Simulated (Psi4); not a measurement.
**BH3Se (SMILES B[SeH]): levels of theory compared**

We compute a comparison of 4 runs (B3LYP/def2-TZVP, BHLYP/def2-TZVP, M06-2X/def2-TZVP, wB97X/def2-TZVP) of BH3Se. 

The results are computed with Psi4 1.11.

## Step 1: The molecule

BH3Se has 5 atoms, charge 0, and is taken as a singlet. SMILES: `B[SeH]`. The B1–H3 distance was set to 2.140 Å, away from the relaxed value. At this shape a bond of the SMILES string is far longer than usual.

Bond lengths: B1–Se2 1.899 Å, B1–H4 1.191 Å, Se2–H5 1.470 Å. Angles: B1–Se2–H5 97.7°, Se2–B1–H4 115.7°.

## Step 2: Energy and gradient at B3LYP/def2-TZVP (run 1)

bh3se.inp

```
memory 1600 MB

molecule mol {
  B      0.827786    -0.748483    -0.022202
  Se     1.977886     0.750017    -0.212402
  H     -1.293000    -0.499900     0.125400
  H      1.364186    -1.811383     0.007798
  H      0.943386     1.794317    -0.202502
  symmetry c1
  no_reorient
  no_com
}

set globals {
  basis                def2-TZVP
  reference            rks
  puream               true
  e_convergence        1e-09
  d_convergence        1e-08
  scf_type             pk
  dft_radial_points    99
  dft_spherical_points 590
}

E, wfn = gradient("b3lyp", return_wfn=True)
oeprop(wfn, "LOWDIN_CHARGES", "WIBERG_LOWDIN_INDICES", "MULLIKEN_CHARGES")
```

The run is started by

```bash
$ psi4 bh3se.inp bh3se.out -n 1
```

bh3se.out:

```text
[...]
  Running in c1 symmetry.
[...]
  Nuclear repulsion =   76.528458458539276
[...]
  Multiplicity = 1
[...]
  Nalpha       = 21
  Nbeta        = 21
[...]
    Number of basis functions: 97
[...]
   @RKS iter   1: -2427.35578318422222   -1.95667e+00   2.20692e-02 DIIS/ADIIS
[...]
   @RKS iter  12: -2428.14626109468554   -5.45697e-12   1.77241e-09 DIIS
[...]
    Orbital Energies [Eh]
    ---------------------
    Doubly Occupied:
       1A   -453.924241     2A    -58.109925     3A    -52.162297
       4A    -52.160957     5A    -52.160581     6A     -7.848449
       7A     -6.838984     8A     -5.792432     9A     -5.787831
      10A     -5.786168    11A     -2.145515    12A     -2.144276
      13A     -2.142343    14A     -2.138926    15A     -2.138713
      16A     -0.745612    17A     -0.505631    18A     -0.401717
      19A     -0.365644    20A     -0.297866    21A     -0.267319
[...]
  @RKS Final Energy: -2428.14626109468554
   => Energetics <=
    Nuclear Repulsion Energy =             76.5284584585392764
    One-Electron Energy =               -3529.5037565524717138
    Two-Electron Energy =                1098.9823468765396228
    DFT Exchange-Correlation Energy =     -74.1533098772930259
    Empirical Dispersion Energy =           0.0000000000000000
    VV10 Nonlocal Energy =                  0.0000000000000000
    Total Energy =                      -2428.1462610946859968
[...]
 Multipole Moments:
 ------------------------------------------------------------------------------------
     Multipole            Electronic (a.u.)      Nuclear  (a.u.)        Total (a.u.)
 ------------------------------------------------------------------------------------
 L = 1.  Multiply by 2.5417464519 to convert [e a0] to [Debye]
 Dipole X            :       -136.2654109          136.8192442            0.5538333
 Dipole Y            :        -39.7872235           40.1400449            0.3528214
 Dipole Z            :         13.9210235          -13.9877188           -0.0666953
 Magnitude           :                                                    0.6600474
[...]
  -Total Gradient:
     Atom            X                  Y                   Z
    ------   -----------------  -----------------  -----------------
       1        0.045547843577    -0.007369399369    -0.003028628001
       2        0.006461260472     0.000017557302    -0.000504138890
       3       -0.062035861483     0.008340253921     0.004244440536
       4        0.010331327307     0.000674313827    -0.000847942958
       5       -0.000306587431    -0.001663283091     0.000136464249
[...]
  Mulliken Charges: (a.u.)
   Center  Symbol    Alpha    Beta     Spin     Total
       1     B     2.53402  2.53402  0.00000 -0.06803
       2    SE    17.00717 17.00717  0.00000 -0.01434
       3     H     0.54314  0.54314  0.00000 -0.08629
       4     H     0.47780  0.47780  0.00000  0.04439
       5     H     0.43786  0.43786  0.00000  0.12427
   Total alpha = 21.00000, Total beta = 21.00000, Total charge =  0.00000
  Lowdin Charges: (a.u.)
   Center  Symbol    Alpha    Beta     Spin     Total
       1     B     2.79910  2.79910  0.00000 -0.59819
[...]
```

Run time: 27 s. Hardware: 1 thread of AMD EPYC 7R43 (Zen 3), shared host; peak memory 0.74 GiB.

## Step 3: Energy and gradient at BHLYP/def2-TZVP (run 2)

run.py

```python
import numpy as np
from ase.calculators.psi4 import Psi4
from ase import Atoms

atoms = Atoms(['B', 'Se', 'H', 'H', 'H'], positions=[
    [0.827786, -0.748483, -0.022202],
    [1.977886, 0.750017, -0.212402],
    [-1.293000, -0.499900, 0.125400],
    [1.364186, -1.811383, 0.007798],
    [0.943386, 1.794317, -0.202502],
])
calc = Psi4(atoms=atoms, method='bhhlyp', basis='def2-TZVP', memory='1600MB', num_threads=1, charge=0, multiplicity=1, label='bh3se')
calc.psi4.set_options({'puream': True, 'e_convergence': 1e-09, 'd_convergence': 1e-08, 'scf_type': 'pk', 'dft_radial_points': 99, 'dft_spherical_points': 590})
atoms.calc = calc

forces = atoms.get_forces()
print(f'energy: {atoms.get_potential_energy():.6f} eV')
print('forces / eV A^-1')
print(np.round(forces, 5))
```

The run is started by

```bash
$ python run.py
```

bh3se.dat:

```text
[...]
  Running in c1 symmetry.
[...]
  Nuclear repulsion =   76.528458458539276
[...]
  Multiplicity = 1
[...]
  Nalpha       = 21
  Nbeta        = 21
[...]
    Number of basis functions: 97
[...]
   @RKS iter   1: -2427.39915684837615   -2.32916e+00   2.05028e-02 DIIS/ADIIS
[...]
   @RKS iter  11: -2428.06499189242550   -3.00133e-11   8.63265e-09 DIIS
[...]
    Orbital Energies [Eh]
    ---------------------
    Doubly Occupied:
       1A   -456.576387     2A    -59.080921     3A    -52.961631
       4A    -52.960538     5A    -52.960290     6A     -8.263185
       7A     -7.181599     8A     -6.127787     9A     -6.123681
      10A     -6.122047    11A     -2.343348    12A     -2.341939
      13A     -2.339804    14A     -2.336395    15A     -2.336171
      16A     -0.833947    17A     -0.577260    18A     -0.455512
      19A     -0.419587    20A     -0.340067    21A     -0.307946
[...]
  @RKS Final Energy: -2428.06499189242550
   => Energetics <=
    Nuclear Repulsion Energy =             76.5284584585392764
    One-Electron Energy =               -3529.9809055643700049
    Two-Electron Energy =                1072.4191333866604054
    DFT Exchange-Correlation Energy =     -47.0316781732552727
    Empirical Dispersion Energy =           0.0000000000000000
    VV10 Nonlocal Energy =                  0.0000000000000000
    Total Energy =                      -2428.0649918924254962
[...]
 Multipole Moments:
 ------------------------------------------------------------------------------------
     Multipole            Electronic (a.u.)      Nuclear  (a.u.)        Total (a.u.)
 ------------------------------------------------------------------------------------
 L = 1.  Multiply by 2.5417464519 to convert [e a0] to [Debye]
 Dipole X            :          5.8124225           -5.2777193            0.5347032
 Dipole Y            :          3.3990218           -3.0947430            0.3042788
 Dipole Z            :         -0.6797373            0.6178017           -0.0619356
 Magnitude           :                                                    0.6183276
[...]
  -Total Gradient:
     Atom            X                  Y                   Z
    ------   -----------------  -----------------  -----------------
       1        0.046702399100    -0.007143970565    -0.003132485232
       2        0.013312420568    -0.002079761439    -0.000894483732
       3       -0.068302679201     0.009046735679     0.004682396090
       4        0.012918596199    -0.002331817493    -0.000846282808
       5       -0.004632088964     0.002508533772     0.000190979993
[...]
```

Standard output:

```text
energy: -66071.013787 eV
forces / eV A^-1
[[-2.40153  0.36736  0.16108]
 [-0.68455  0.10695  0.046  ]
 [ 3.51226 -0.4652  -0.24078]
 [-0.6643   0.11991  0.04352]
 [ 0.23819 -0.12899 -0.00982]]
```

Run time: 27 s. Hardware: 1 thread of AMD EPYC 7R43 (Zen 3), shared host; peak memory 0.78 GiB.

Run 3 isn't shown in full; the table further down has it.

## Step 4: Energy and forces at wB97X/def2-TZVP (run 4)

bh3se.xyz

```xyz
5
BH3Se
B      0.827786    -0.748483    -0.022202
Se     1.977886     0.750017    -0.212402
H     -1.293000    -0.499900     0.125400
H      1.364186    -1.811383     0.007798
H      0.943386     1.794317    -0.202502
```

bh3se.py

```python
import psi4

psi4.set_memory(1600000000)
psi4.set_num_threads(1)
psi4.core.set_output_file('output.dat', False)

with open('bh3se.xyz') as f:
    atoms = ''.join(f.readlines()[2:])
m = psi4.geometry('0 1\n' + atoms + 'symmetry c1\nno_reorient\nno_com')

psi4.set_options(dict(puream=True, e_convergence=1e-09, d_convergence=1e-08, scf_type='pk', dft_radial_points=99, dft_spherical_points=590))

e_tot, wfn = psi4.gradient('wb97x/def2-TZVP', return_wfn=True)
psi4.oeprop(wfn, 'MULLIKEN_CHARGES', 'DIPOLE', 'QUADRUPOLE')
print('gradient / Eh bohr^-1')
print(e_tot.np.round(6))
print(f'energy = {wfn.energy():.10f} Eh')
for k, v in sorted(psi4.core.scalar_variables().items()):
    print(f'{k:45s} {v:18.10f}')
```

The run is started by

```bash
$ python bh3se.py
```

output.dat:

```text
[...]
  Running in c1 symmetry.
[...]
  Nuclear repulsion =   76.528458458539276
[...]
  Multiplicity = 1
[...]
  Nalpha       = 21
  Nbeta        = 21
[...]
    Number of basis functions: 97
[...]
   @RKS iter   1: -2427.44709047358583   -2.28225e+00   2.10600e-02 DIIS/ADIIS
[...]
   @RKS iter  12: -2428.12207348087486    0.00000e+00   2.00315e-09 DIIS
[...]
    Orbital Energies [Eh]
    ---------------------
    Doubly Occupied:
       1A   -453.708011     2A    -58.117366     3A    -52.170378
       4A    -52.168899     5A    -52.168439     6A     -7.941055
       7A     -6.942440     8A     -5.888652     9A     -5.883640
      10A     -5.881781    11A     -2.250763    12A     -2.249727
      13A     -2.247616    14A     -2.243859    15A     -2.243667
      16A     -0.869466    17A     -0.620905    18A     -0.499874
      19A     -0.465064    20A     -0.389429    21A     -0.357298
[...]
  @RKS Final Energy: -2428.12207348087486
   => Energetics <=
    Nuclear Repulsion Energy =             76.5284584585392764
    One-Electron Energy =               -3529.4905730573968867
    Two-Electron Energy =                1097.1004176301914868
    DFT Exchange-Correlation Energy =     -72.2603765122091630
    Empirical Dispersion Energy =           0.0000000000000000
    VV10 Nonlocal Energy =                  0.0000000000000000
    Total Energy =                      -2428.1220734808753150
[...]
  -Total Gradient:
     Atom            X                  Y                   Z
    ------   -----------------  -----------------  -----------------
       1        0.050831731446    -0.012287732397    -0.003106295556
       2        0.010925098957    -0.000412234660    -0.000821597983
       3       -0.068852938350     0.008858379964     0.004737731655
       4        0.009733197949     0.002394081016    -0.000917558088
       5       -0.002620932304     0.001463185809     0.000105387420
[...]
 Multipole Moments:
 ------------------------------------------------------------------------------------
     Multipole            Electronic (a.u.)      Nuclear  (a.u.)        Total (a.u.)
 ------------------------------------------------------------------------------------
 L = 1.  Multiply by 2.5417464519 to convert [e a0] to [Debye]
 Dipole X            :       -136.2786842          136.8192442            0.5405600
 Dipole Y            :        -39.8196204           40.1400449            0.3204246
 Dipole Z            :         13.9242404          -13.9877188           -0.0634783
 Magnitude           :                                                    0.6315905
 L = 2.  Multiply by 1.3450342976 to convert [e a0^2] to [Debye ang]
 Quadrupole XX       :       -523.3550687          503.0134100          -20.3416588
 Quadrupole XY       :       -169.1901913          168.5805372           -0.6096541
[...]
  Mulliken Charges: (a.u.)
   Center  Symbol    Alpha    Beta     Spin     Total
       1     B     2.55682  2.55682  0.00000 -0.11364
       2    SE    17.00635 17.00635  0.00000 -0.01270
       3     H     0.53732  0.53732  0.00000 -0.07464
       4     H     0.46846  0.46846  0.00000  0.06307
       5     H     0.43105  0.43105  0.00000  0.13790
   Total alpha = 21.00000, Total beta = 21.00000, Total charge =  0.00000
```

The script printed:

```text
gradient / Eh bohr^-1
[[ 0.050832 -0.012288 -0.003106]
 [ 0.010925 -0.000412 -0.000822]
 [-0.068853  0.008858  0.004738]
 [ 0.009733  0.002394 -0.000918]
 [-0.002621  0.001463  0.000105]]
energy = -2428.1220734809 Eh
CURRENT ENERGY                                  -2428.1220734809
CURRENT REFERENCE ENERGY                        -2428.1220734809
DD SOLVATION ENERGY                                 0.0000000000
DFT FUNCTIONAL TOTAL ENERGY                     -2428.1220734809
DFT TOTAL ENERGY                                -2428.1220734809
DFT VV10 ENERGY                                     0.0000000000
DFT XC ENERGY                                     -72.2603765122
GRID ELECTRONS ALPHA                               20.9999999251
GRID ELECTRONS BETA                                20.9999999251
GRID ELECTRONS TOTAL                               41.9999998501
NUCLEAR REPULSION ENERGY                           76.5284584585
ONE-ELECTRON ENERGY                             -3529.4905730574
PCM POLARIZATION ENERGY                             0.0000000000
PE ENERGY                                           0.0000000000
SCF ITERATION ENERGY                            -2428.1220734809
SCF ITERATIONS                                     12.0000000000
SCF TOTAL ENERGY                                -2428.1220734809
TWO-ELECTRON ENERGY                              1097.1004176302
XC GRID RADIAL POINTS                              99.0000000000
XC GRID SPHERICAL POINTS                          590.0000000000
XC GRID TOTAL POINTS                           280181.0000000000
```

It took 41 s on 1 thread of AMD EPYC 7R43 (Zen 3), shared host; peak memory 0.83 GiB.

## Step 5: The series

| run | level | energy (Eh) | dipole moment (D) | HOMO energy (eV) | LUMO energy (eV) | wall time |
| --- | --- | --- | --- | --- | --- | --- |
| 1 | B3LYP/def2-TZVP | -2428.146261 | 1.68 | -7.27 | -2.04 | 27 s |
| 2 | BHLYP/def2-TZVP | -2428.064992 | 1.57 | -8.38 | -0.84 | 27 s |
| 3 | M06-2X/def2-TZVP | -2428.101106 | 1.46 | -8.39 | -0.98 | 46 s |
| 4 | wB97X/def2-TZVP | -2428.122073 | 1.61 | -9.72 | 0.30 | 41 s |

## Step 6: Outcome

```
                       quantity           value
            run 4: total energy  -2428.12207 Eh
           run 4: dipole moment          1.61 D
             run 4: HOMO energy        -9.72 eV
             run 4: LUMO energy         0.30 eV
           run 4: HOMO–LUMO gap        10.02 eV
run 4: largest force on an atom      3.578 eV/Å
```

What this shows: The dipole moment (its size) runs from 1.46 D (M06-2X/def2-TZVP) to 1.68 D (B3LYP/def2-TZVP). The HOMO–LUMO gap runs from 5.23 eV (B3LYP/def2-TZVP) to 10.02 eV (wB97X/def2-TZVP). Totals of different functionals can't be ranked against each other. All runs together took 2.3 min, the longest 46 s.
